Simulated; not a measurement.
# K2ZrO2: what a guessed cell relaxes into

The task: take a trial cell of K2ZrO2 to zero force and stress.

Program: an electronic-structure code. Level of theory: DFT PBE, scalar-relativistic, plane waves, PAW. These are calculated values, not measurements.

**1. Starting point**

It takes space group P-3m1 (No. 164, trigonal). The conventional cell has a = 4.031 Å, b = 4.031 Å, c = 6.691 Å, α = 90.00°, β = 90.00°, γ = 120.00°. K (site symmetry 3m) has 4 O at 2.41 to 2.51 Å and 3 K at 2.75 Å as nearest neighbours. Zr (site symmetry -3m) is surrounded by 6 O at 2.86 Å. O (site symmetry 3m) is surrounded by 4 K at 2.41 to 2.51 Å and 3 Zr at 2.86 Å.

As a file:

```cif
data_structure
_symmetry_space_group_name_H-M 'P 1'
_symmetry_Int_Tables_number 1
_cell_length_a 4.0313
_cell_length_b 4.0313
_cell_length_c 6.6911
_cell_angle_alpha 90.000
_cell_angle_beta 90.000
_cell_angle_gamma 120.000
_cell_volume 94.17
loop_
_atom_site_label
_atom_site_type_symbol
_atom_site_fract_x
_atom_site_fract_y
_atom_site_fract_z
_atom_site_occupancy
K1 K 0.66667 0.33333 0.39100 1
K2 K 0.33333 0.66667 0.60900 1
Zr1 Zr 0.00000 0.00000 0.00000 1
O1 O 0.33333 0.66667 0.24900 1
O2 O 0.66667 0.33333 0.75100 1
```

A structure generator made this guess: species swapped into a database cell of Li2MnO2 (P-3m1, No. 164), with K on the Li sites and Zr on the Mn sites. The dimensions are guesses.

**2. Probe: one point on a coarse mesh**

input.yaml

```yaml
crystal:
  lattice:
    - [4.03129327, 0.0, 0.0]
    - [-2.01564663, 3.49120238, 0.0]
    - [0.0, 0.0, 6.69106373]
  atoms:
    - { symbol: K, position: [0.66666667, 0.33333333, 0.391] }
    - { symbol: K, position: [0.33333333, 0.66666667, 0.609] }
    - { symbol: Zr, position: [0.0, 0.0, 0.0] }
    - { symbol: O, position: [0.33333333, 0.66666667, 0.249] }
    - { symbol: O, position: [0.66666667, 0.33333333, 0.751] }
basis:
  ecutwfc: 420
kpoints:
  mp_grid: { grid: [6, 6, 4] }
hamiltonian:
  xc: pbe
scf:
  occupations: { method: gaussian, width: 0.1 }
  lower_state_search: "off"
output:
  forces: true
  stress: true
  eigenvalues: true
```

Launch:

```console
> dft run input.yaml --threads 1 --pin off --max-ram 2560MiB --backend cpu --events-out ev --progress --plain --runs-dir out
```

What it wrote, shortened:

```text
[...]
SCF converged after 8 iterations
Free energy (F): -8392.248819 eV
[...]
E sigma→0 (E₀):  -8392.239019 eV
Entropy (-TS):   -0.019599 eV (-3.920 meV/atom)
Fermi energy:    9.012084 eV
[...]
--- Forces (eV/Å), atoms counted from 1 ---
  atom   1  K      0.00000000     0.00000000    -1.37978574
  atom   2  K     -0.00000000    -0.00000000     1.37978574
  atom   3  Zr     0.00000000    -0.00000000     0.00000000
  atom   4  O      0.00000000     0.00000000    -2.75679249
  atom   5  O     -0.00000000    -0.00000000     2.75679249
[...]
--- Stress (GPa, compression-positive) ---
       -7.940313       0.000000       0.000000
        0.000000      -7.940313      -0.000000
        0.000000      -0.000000       3.458004
  P = ⅓ Tr σ = -4.1409 GPa (-41.409 kbar)
--- Band table (eV; the first three rows and the last of 24) ---
  k-point 0: bands = ["-41.5823", "-22.2467", "-21.4454", "-19.5313", "-19.4914", "-19.4914", "-8.9622", "-8.5973", "-5.9334", "-5.9334", "-5.7466", "-4.8701", "-4.8701", "-4.5221", "4.7897", "5.5145", "5.5145", "5.6669", "5.6669", "5.7312", "8.3580", "9.0088", "9.1871", "9.1871", [...]
[...]
```

It took 3.9 s on 1 thread of Intel Xeon Platinum 8259CL at 2.50GHz (Skylake/Cascade Lake), shared host; peak memory 0.43 GiB.

Read-out: pressure -4.1 GPa, largest force 2.76 eV/Å, gap on this mesh none (metal). A guess like this is first relaxed loosely on the coarse mesh.

**3. Rough relaxation on the coarse mesh**

input.yaml: that of step 2 with these lines changed.

```diff
@@ -24 +24,6 @@
   eigenvalues: true
+relax:
+  adjacent_minimum: "off"
+  f_tol: 0.04
+  max_steps: 70
+  cell: { stress_tol: 0.4 }
```

Launch:

```console
> dft run input.yaml --threads 1 --pin off --max-ram 2560MiB --backend cpu --events-out ev --progress --plain --runs-dir out
```

What it wrote:

```text
Warning: RAYON_NUM_THREADS=1 ignored (pool sized by the plan → 1); use --threads N
Engine: dft, x86_64-unknown-linux-gnu
Pseudopotentials: kind: paw
Pseudopotential: K, paw, valence charge 9, recommended cutoff 420 eV (normal), K.paw
Pseudopotential: Zr, paw, valence charge 12, recommended cutoff 420 eV (normal), Zr.paw
Pseudopotential: O, paw, valence charge 6, recommended cutoff 420 eV (normal), O.paw
Functional definition: PBE
  parameter kappa = 0.804
  parameter beta = 0.06672455060314922
  exchange = pbe_x(kappa = kappa, mu = beta*pi^2/3)
  correlation = pbe_c(beta = beta)
Crystal: 5 atoms, lattice volume = 94.170 Å³
Basis set: ecut = 420 eV, 1823 PW (Γ), exchange–correlation on 54×54×90 points (8 copies of the dense FFT grid, shifted against one another)
Bands: 26, of which v1, the nominal top of the filled ones, is band 21 counted from 1 (20 counted from 0)
Symmetry: 12 space group operations
Space group: P-3m1 (ITA 164), of the structure as read, at distance tolerance 4.5e-5 Å
k-points: 24 of 144
Non-local potential: K, projectors of the file, l = 0: 3, l = 1: 2, l = 2: 2
Non-local potential: Zr, projectors of the file, l = 0: 3, l = 1: 2, l = 2: 2, l = 3: 2
Non-local potential: O, projectors of the file, l = 0: 2, l = 1: 2, l = 2: 1
PAW form: soft (Blöchl's): semilocal exchange-correlation on the pseudo side does not see the compensation charge
PAW one-centre angular grid: K, 110 points (default); XC on 64 Gauss nodes
PAW one-centre angular grid: Zr, 590 points (default); XC on 64 Gauss nodes
PAW one-centre angular grid: O, 110 points (default); XC on 64 Gauss nodes
Initial density: superposition of atomic densities (neutral atoms: chi_scale 0, normalization atom), corrected by the library's trained network
Initial wavefunctions: pseudopotential atomic-orbital guess
Functional: x = pbe(κ = 0.804, μ = 0.2195149727645171), c = pbe(β = 0.06672455060314922)
SCF iter   1: F=—  HF=-8392.260876 eV  |F-HF|=—  |Δ(HF+E_count)|=         —  Δρ=8.33e-3  dr2=7.07e-2  ethr=1.77e-3  ⟨swp⟩=6.3  Hψ=2916  notcnv=0
preconditioner: auto → LDOS  [metal: Δε(μ)=0.037 eV  Ē_g=10.760 eV  σ=0.100 eV  W_gap=0.21  n_scr=22 (ndim 8)  ℏωp=21.0 eV  f_vac=0.019  D(μ)=3.67/eV (n_scr^D=34)  β→1.0]
SCF iter   2: F=—  HF=-8392.255549 eV  |F-HF|=—  |Δ(HF+E_count)|=   5.33e-3  Δρ=6.71e-3  dr2=3.29e-2  ethr=1.68e-4  ⟨swp⟩=2.0  Hψ=1360  notcnv=0  defer=8
SCF iter   3: F=—  HF=-8392.248681 eV  |F-HF|=—  |Δ(HF+E_count)|=   6.87e-3  Δρ=8.60e-4  dr2=1.36e-3  ethr=7.83e-5  ⟨swp⟩=3.0  Hψ=1223  notcnv=0  defer=8
SCF iter   4: F=—  HF=-8392.248803 eV  |F-HF|=—  |Δ(HF+E_count)|=   1.22e-4  Δρ=3.89e-4  dr2=1.54e-4  ethr=3.24e-6  ⟨swp⟩=2.2  Hψ=809  notcnv=0  defer=8
SCF iter   5: F=—  HF=-8392.248822 eV  |F-HF|=—  |Δ(HF+E_count)|=   1.86e-5  Δρ=1.69e-4  dr2=5.96e-5  ethr=3.66e-7  ⟨swp⟩=2.0  Hψ=995  notcnv=0  defer=8
SCF iter   6: F=—  HF=-8392.248819 eV  |F-HF|=—  |Δ(HF+E_count)|=   2.78e-6  Δρ=7.25e-5  dr2=7.47e-6  ethr=1.42e-7  ⟨swp⟩=2.0  Hψ=791  notcnv=0  defer=4
SCF iter   7: F=—  HF=-8392.248819 eV  |F-HF|=—  |Δ(HF+E_count)|=   3.14e-7  Δρ=2.03e-5  dr2=6.48e-7  ethr=1.78e-8  ⟨swp⟩=2.5  Hψ=915  notcnv=0  defer=4
SCF iter   8: F=-8392.248819 eV  HF=-8392.248819 eV  |F-HF|=6.84e-9  |Δ(HF+E_count)|=   1.24e-7  Δρ=6.21e-6  dr2=3.83e-8  ethr=2.38e-10  ⟨swp⟩=6.0  Hψ=2771  notcnv=0
SCF 1 converged in 8 iterations: F = -8392.248819 eV  dr2 = 3.83e-8
relax step   1: F+E_penalty+E_count = -8392.24881868 eV  Δ(F+E_penalty+E_count) = +0.000e0 eV  max|allowed force component| = 2.757e0 eV/Å  Δτ_max = 0.0000 Å  P = -4.141 GPa  Ω = 94.170 Å³  (8 SCF iters, dr2 threshold 1.00e-7 eV, accepted)
[... from here on, the SCF cycles and remarks between the steps are left out ...]
relax step   2: F+E_penalty+E_count = -8393.50441802 eV  Δ(F+E_penalty+E_count) = -1.256e0 eV  max|allowed force component| = 2.128e0 eV/Å  Δτ_max = 0.1949 Å  P = -5.188 GPa  Ω = 89.552 Å³  energy of the carried Pulay correction = +7.658e-3 eV  (8 SCF iters, dr2 threshold 5.00e-7 eV, accepted)
relax step   3: F+E_penalty+E_count = -8394.52760809 eV  Δ(F+E_penalty+E_count) = -1.023e0 eV  max|allowed force component| = 1.708e0 eV/Å  Δτ_max = 0.1978 Å  P = -3.460 GPa  Ω = 84.221 Å³  energy of the carried Pulay correction = +1.699e-2 eV  (8 SCF iters, dr2 threshold 5.00e-7 eV, accepted)
relax step   4: F+E_penalty+E_count = -8395.26603524 eV  Δ(F+E_penalty+E_count) = -7.384e-1 eV  max|allowed force component| = 1.111e0 eV/Å  Δτ_max = 0.1958 Å  P = +0.257 GPa  Ω = 80.668 Å³  energy of the carried Pulay correction = +2.353e-2 eV  (8 SCF iters, dr2 threshold 5.00e-7 eV, accepted)
relax step   5: F+E_penalty+E_count = -8395.79619632 eV  Δ(F+E_penalty+E_count) = -5.302e-1 eV  max|allowed force component| = 6.318e-1 eV/Å  Δτ_max = 0.1949 Å  P = +3.802 GPa  Ω = 80.970 Å³  energy of the carried Pulay correction = +2.296e-2 eV  (8 SCF iters, dr2 threshold 5.00e-7 eV, accepted)
relax step   6: F+E_penalty+E_count = -8396.19873415 eV  Δ(F+E_penalty+E_count) = -4.025e-1 eV  max|allowed force component| = 4.057e-1 eV/Å  Δτ_max = 0.0975 Å  P = +3.771 GPa  Ω = 84.688 Å³  energy of the carried Pulay correction = +1.615e-2 eV  (8 SCF iters, dr2 threshold 5.00e-7 eV, accepted)
relax step   7: F+E_penalty+E_count = -8396.51737752 eV  Δ(F+E_penalty+E_count) = -3.186e-1 eV  max|allowed force component| = 3.910e-1 eV/Å  Δτ_max = 0.0620 Å  P = +2.917 GPa  Ω = 88.240 Å³  energy of the carried Pulay correction = +9.903e-3 eV  (7 SCF iters, dr2 threshold 5.00e-7 eV, accepted)
relax step   8: F+E_penalty+E_count = -8396.81480604 eV  Δ(F+E_penalty+E_count) = -2.974e-1 eV  max|allowed force component| = 1.088e-1 eV/Å  Δτ_max = 0.0873 Å  P = +2.834 GPa  Ω = 90.620 Å³  energy of the carried Pulay correction = +5.853e-3 eV  (8 SCF iters, dr2 threshold 5.00e-7 eV, accepted)
relax step   9: F+E_penalty+E_count = -8397.02068608 eV  Δ(F+E_penalty+E_count) = -2.059e-1 eV  max|allowed force component| = 1.859e-1 eV/Å  Δτ_max = 0.0280 Å  P = +1.667 GPa  Ω = 92.952 Å³  energy of the carried Pulay correction = +1.984e-3 eV  (7 SCF iters, dr2 threshold 5.00e-7 eV, accepted)
relax step  10: F+E_penalty+E_count = -8397.14614677 eV  Δ(F+E_penalty+E_count) = -1.255e-1 eV  max|allowed force component| = 1.145e-1 eV/Å  Δτ_max = 0.0557 Å  P = +0.098 GPa  Ω = 94.658 Å³  energy of the carried Pulay correction = -7.863e-4 eV  (9 SCF iters, dr2 threshold 5.00e-7 eV, accepted)
relax step  11: F+E_penalty+E_count = -8396.90711228 eV  Δ(F+E_penalty+E_count) = +2.390e-1 eV  max|allowed force component| = 1.345e0 eV/Å  Δτ_max = 0.0720 Å  P = +7.291 GPa  Ω = 90.532 Å³  energy of the carried Pulay correction = +6.000e-3 eV  (8 SCF iters, dr2 threshold 5.00e-7 eV, rejected (line search))
relax step  12: F+E_penalty+E_count = -8397.16829001 eV  Δ(F+E_penalty+E_count) = -2.214e-2 eV  max|allowed force component| = 3.745e-2 eV/Å  Δτ_max = 0.0073 Å  P = -0.040 GPa  Ω = 94.779 Å³  energy of the carried Pulay correction = -9.815e-4 eV  (11 SCF iters, accepted)
relax step  13: F+E_penalty+E_count = -8397.58098963 eV  Δ(F+E_penalty+E_count) = -4.127e-1 eV  max|allowed force component| = 3.882e-2 eV/Å  Δτ_max = 0.0000 Å  P = +3.601 GPa  Ω = 94.779 Å³  stress off target by 1.01e1 GPa  SCF on the basis re-selected at this cell (its energy is not comparable with the rows above)  (8 SCF iters)
relax step  14: F+E_penalty+E_count = -8397.68262848 eV  Δ(F+E_penalty+E_count) = -1.016e-1 eV  max|allowed force component| = 5.669e-2 eV/Å  Δτ_max = 0.0099 Å  P = +3.056 GPa  Ω = 96.082 Å³  energy of the carried Pulay correction = -2.241e-3 eV  (6 SCF iters, dr2 threshold 5.00e-7 eV, accepted)
relax step  15: F+E_penalty+E_count = -8397.80425757 eV  Δ(F+E_penalty+E_count) = -1.216e-1 eV  max|allowed force component| = 6.614e-2 eV/Å  Δτ_max = 0.0038 Å  P = +1.862 GPa  Ω = 97.902 Å³  energy of the carried Pulay correction = -5.813e-3 eV  (6 SCF iters, dr2 threshold 5.00e-7 eV, accepted)
relax step  16: F+E_penalty+E_count = -8397.90144619 eV  Δ(F+E_penalty+E_count) = -9.719e-2 eV  max|allowed force component| = 1.422e-1 eV/Å  Δτ_max = 0.0623 Å  P = +0.964 GPa  Ω = 101.344 Å³  energy of the carried Pulay correction = -1.397e-2 eV  (9 SCF iters, dr2 threshold 5.00e-7 eV, accepted)
relax step  17: F+E_penalty+E_count = -8397.94379560 eV  Δ(F+E_penalty+E_count) = -4.235e-2 eV  max|allowed force component| = 2.139e-1 eV/Å  Δτ_max = 0.0539 Å  P = +0.348 GPa  Ω = 101.739 Å³  energy of the carried Pulay correction = -1.540e-2 eV  (9 SCF iters, dr2 threshold 5.00e-7 eV, accepted)
relax step  18: F+E_penalty+E_count = -8397.93209601 eV  Δ(F+E_penalty+E_count) = +1.170e-2 eV  max|allowed force component| = 1.002e-1 eV/Å  Δτ_max = 0.0892 Å  P = -0.501 GPa  Ω = 105.215 Å³  energy of the carried Pulay correction = -2.644e-2 eV  (9 SCF iters, dr2 threshold 5.00e-7 eV, rejected (line search))
relax step  19: F+E_penalty+E_count = -8397.95652926 eV  Δ(F+E_penalty+E_count) = -1.273e-2 eV  max|allowed force component| = 5.744e-2 eV/Å  Δτ_max = 0.0549 Å  P = -0.155 GPa  Ω = 103.337 Å³  energy of the carried Pulay correction = -2.009e-2 eV  (11 SCF iters, accepted)
relax step  20: F+E_penalty+E_count = -8397.95830170 eV  Δ(F+E_penalty+E_count) = -1.772e-3 eV  max|allowed force component| = 5.645e-2 eV/Å  Δτ_max = 0.0045 Å  P = -0.147 GPa  Ω = 103.072 Å³  energy of the carried Pulay correction = -1.929e-2 eV  (6 SCF iters, dr2 threshold 2.06e-7 eV, accepted)
relax step  21: F+E_penalty+E_count = -8397.97183996 eV  Δ(F+E_penalty+E_count) = -1.354e-2 eV  max|allowed force component| = 4.129e-1 eV/Å  Δτ_max = 0.1478 Å  P = +0.147 GPa  Ω = 95.370 Å³  energy of the carried Pulay correction = -2.215e-3 eV  (9 SCF iters, dr2 threshold 1.99e-7 eV, rejected (line search))
relax step  22: F+E_penalty+E_count = -8397.96747653 eV  Δ(F+E_penalty+E_count) = -9.175e-3 eV  max|allowed force component| = 8.379e-2 eV/Å  Δτ_max = 0.0225 Å  P = -0.040 GPa  Ω = 101.781 Å³  energy of the carried Pulay correction = -1.564e-2 eV  (11 SCF iters, accepted)
relax step  23: F+E_penalty+E_count = -8397.98254545 eV  Δ(F+E_penalty+E_count) = -1.507e-2 eV  max|allowed force component| = 1.355e-1 eV/Å  Δτ_max = 0.0289 Å  P = -0.043 GPa  Ω = 100.342 Å³  energy of the carried Pulay correction = -1.202e-2 eV  (8 SCF iters, dr2 threshold 4.39e-7 eV, accepted)
relax step  24: F+E_penalty+E_count = -8397.99037637 eV  Δ(F+E_penalty+E_count) = -7.831e-3 eV  max|allowed force component| = 3.118e-1 eV/Å  Δτ_max = 0.0760 Å  P = -0.381 GPa  Ω = 97.198 Å³  energy of the carried Pulay correction = -5.435e-3 eV  (8 SCF iters, dr2 threshold 5.00e-7 eV, accepted)
relax step  25: F+E_penalty+E_count = -8398.00307721 eV  Δ(F+E_penalty+E_count) = -1.270e-2 eV  max|allowed force component| = 1.466e-2 eV/Å  Δτ_max = 0.0311 Å  P = +0.110 GPa  Ω = 98.007 Å³  energy of the carried Pulay correction = -7.022e-3 eV  (9 SCF iters, dr2 threshold 5.00e-7 eV, accepted)
relax step  26: F+E_penalty+E_count = -8398.06074715 eV  Δ(F+E_penalty+E_count) = -5.767e-2 eV  max|allowed force component| = 1.653e-2 eV/Å  Δτ_max = 0.0000 Å  P = +0.685 GPa  Ω = 98.007 Å³  stress off target by 1.76e0 GPa  SCF on the basis re-selected at this cell (its energy is not comparable with the rows above)  (7 SCF iters)
relax step  27: F+E_penalty+E_count = -8398.06416186 eV  Δ(F+E_penalty+E_count) = -3.415e-3 eV  max|allowed force component| = 6.330e-2 eV/Å  Δτ_max = 0.0186 Å  P = -0.516 GPa  Ω = 101.198 Å³  energy of the carried Pulay correction = -5.486e-3 eV  (8 SCF iters, dr2 threshold 5.00e-7 eV, accepted)
relax step  28: F+E_penalty+E_count = -8398.06968503 eV  Δ(F+E_penalty+E_count) = -5.523e-3 eV  max|allowed force component| = 8.052e-3 eV/Å  Δτ_max = 0.0076 Å  P = +0.001 GPa  Ω = 100.221 Å³  energy of the carried Pulay correction = -3.661e-3 eV  (7 SCF iters, dr2 threshold 5.00e-7 eV, accepted)
relax step  29: F+E_penalty+E_count = -8398.07380573 eV  Δ(F+E_penalty+E_count) = -4.121e-3 eV  max|allowed force component| = 7.680e-3 eV/Å  Δτ_max = 0.0000 Å  P = +0.019 GPa  Ω = 100.221 Å³  stress off target by 1.19e-1 GPa  SCF on the basis re-selected at this cell (its energy is not comparable with the rows above)  (6 SCF iters)
basis re-selected at this cell: Δ(F+E_penalty+E_count) = -4.121e-3 eV, ΔP = +0.018 GPa vs the last step (what re-selecting the basis moved, of the pressure what is left beyond the Pulay correction that the steps carried, after the strain that the cell walked since its last selection, with what the two solves' SCF thresholds leave and, on support functions, any second-order correction that the steps lacked; it is no measure of the basis error at this ecutwfc). This SCF's stress stands 1.19e-1 GPa from its target on what of the cell is left free (relax.cell.stress_tol is 4.00e-1 GPa) and its largest allowed force component is 7.68e-3 eV/Å (relax.f_tol is 4.00e-2 eV/Å): within both
SCF converged after 6 iterations
Free energy (F): -8398.073806 eV
Harris-Foulkes:  -8398.073806 eV  (|F-HF|=1.18e-10)
Internal energy: -8398.054475 eV  (E = F + TS)
E sigma→0 (E₀):  -8398.064141 eV
Entropy (-TS):   -0.019330 eV (-3.866 meV/atom)
Fermi energy:    9.287191 eV
--- Per-component energies (eV) ---
  E_band       = -347.755727
  E_kinetic    = 1193.328874
  E_local      = -4354.407763  (includes V_loc(G=0)·N_el)
  E_nonlocal   = 200.040619
  E_hartree    = 1766.505842
  E_xc         = -581.366330
  E_vxc        = -711.489285  (∫ρ·V_xc dr)
  E_paw        = -4832.862277  (= ΣΔE_a)
  E_vpaw       = -208.244553  (= ΣTr[D̂ρ^β])
  E_aug_tail   = 0.004812  (compensation charges beyond the density's cutoff)
  E_ewald      = -1789.298253
  E_smearing   = -0.019330  (= −TS)
  E_closure    = 0.000000  (closes the sum)
  Σ components = -8398.073806   (vs F -8398.073806, Δ=0.00e0)
--- Forces (eV/Å), atoms counted from 1 ---
  atom   1  K      0.00000000    -0.00000000     0.00767960
  atom   2  K     -0.00000000     0.00000000    -0.00767960
  atom   3  Zr    -0.00000000     0.00000000     0.00000000
  atom   4  O      0.00000000     0.00000000     0.00078767
  atom   5  O     -0.00000000    -0.00000000    -0.00078767
  max |Σ_I F_I| component: 9.76e-19 eV/Å
--- Stress (GPa, compression-positive) ---
       -0.031186      -0.000000       0.000000
       -0.000000      -0.031186       0.000000
        0.000000       0.000000       0.119068
  P = ⅓ Tr σ = 0.0189 GPa (0.189 kbar)
--- Band table (eV; the first three rows and the last of 24) ---
  k-point 0: bands = ["-41.2329", "-23.0029", "-23.0008", "-19.3881", "-19.0626", "-19.0626", "-10.9387", "-10.0083", "-6.3532", "-6.2557", "-6.0552", "-6.0552", "-6.0531", "-6.0531", "2.3335", "2.8274", "2.8274", "4.3643", "4.8335", "4.8335", "7.4526", "9.8085", "9.8570", "9.8570", "10.2346", "11.1715"]
[... 3 lines left out ...]
--- Relaxed structure (26 steps of the walk, 23 accepted, 3 SCFs on fresh bases) ---
  F+E_penalty+E_count = -8398.07380573 eV   max|allowed force component| = 7.680e-3 eV/Å   (the final SCF, on the basis selected at the relaxed cell)
  cell:  # Å, volume = 100.2211 Å³
    - [3.3691517214395224, -2.4126012841740183e-9, -7.324866509655645e-17]
    - [-1.684575858630387, 2.9177709811769996, -6.080569602097754e-17]
    - [-1.2157673831868467e-16, -1.8672951577471135e-16, 10.195005293103142]
  atoms:
    - { symbol: K, position: [0.6666666666666666, 0.33333333333333326, 0.3000912610613405] }
    - { symbol: K, position: [0.3333333333333333, 0.6666666666666666, 0.6999087389386592] }
    - { symbol: Zr, position: [-2.197032920706739e-34, -5.0568132477074234e-36, -1.7629662655510663e-18] }
    - { symbol: O, position: [0.3333333333333333, 0.6666666666666667, 0.11208867893278503] }
    - { symbol: O, position: [0.6666666666666667, 0.3333333333333333, 0.8879113210672152] }
```

It took 1.9 min on 1 thread of Intel Xeon Platinum 8259CL at 2.50GHz (Skylake/Cascade Lake), shared host; peak memory 0.47 GiB.

Relaxation path:

```
step  E - E(step 1) (eV/cell)  largest force component (eV/Å)  pressure (GPa)  volume (Å³)
   1                   0.0000                          2.7568           -4.14        94.17
   2                  -1.2556                          2.1276           -5.19        89.55
   3                  -2.2788                          1.7084           -3.46        84.22
   4                  -3.0172                          1.1114            0.26        80.67
   5                  -3.5474                          0.6318            3.80        80.97
   6                  -3.9499                          0.4057            3.77        84.69
   7                  -4.2686                          0.3910            2.92        88.24
   8                  -4.5660                          0.1088            2.83        90.62
   9                  -4.7719                          0.1859            1.67        92.95
  10                  -4.8973                          0.1145            0.10        94.66
  11                  -4.6583                          1.3450            7.29        90.53
  12                  -4.9195                          0.0374           -0.04        94.78
  13                  -5.3322                          0.0388            3.60        94.78
  14                  -5.4338                          0.0567            3.06        96.08
  15                  -5.5554                          0.0661            1.86        97.90
  16                  -5.6526                          0.1422            0.96       101.34
  17                  -5.6950                          0.2139            0.35       101.74
  18                  -5.6833                          0.1002           -0.50       105.22
  19                  -5.7077                          0.0574           -0.16       103.34
  20                  -5.7095                          0.0565           -0.15       103.07
  21                  -5.7230                          0.4129            0.15        95.37
  22                  -5.7187                          0.0838           -0.04       101.78
  23                  -5.7337                          0.1355           -0.04       100.34
  24                  -5.7416                          0.3118           -0.38        97.20
  25                  -5.7543                          0.0147            0.11        98.01
  26                  -5.8119                          0.0165            0.68        98.01
  27                  -5.8153                          0.0633           -0.52       101.20
  28                  -5.8209                          0.0081            0.00       100.22
  29                  -5.8250                          0.0077            0.02       100.22
```

Step 1 is the start. Steps 13, 26, 29 each repeat the geometry before them on a plane-wave basis chosen anew, so the energy can jump there without any move. Steps 11, 18, 21 were tried and not accepted. The walk judges its steps with a correction for the finite basis (Pulay term) that this column leaves out, so accepted steps can climb here and lower ones be refused.

|  | before | after | change |
| --- | --- | --- | --- |
| a (Å) | 4.031 | 3.369 | -16.4 % |
| b (Å) | 4.031 | 3.369 | -16.4 % |
| c (Å) | 6.691 | 10.195 | +52.4 % |
| volume (Å³/atom) | 18.83 | 20.04 | +6.4 % |
| shortest distance (Å) | 2.409 | 2.256 | -6.3 % |
| space group (0.01 Å) | P-3m1 | P-3m1 | same |

The run keeps the 12 symmetry operations of the start, so it could not have lowered the symmetry.

(Continued in part 2 of 3.)
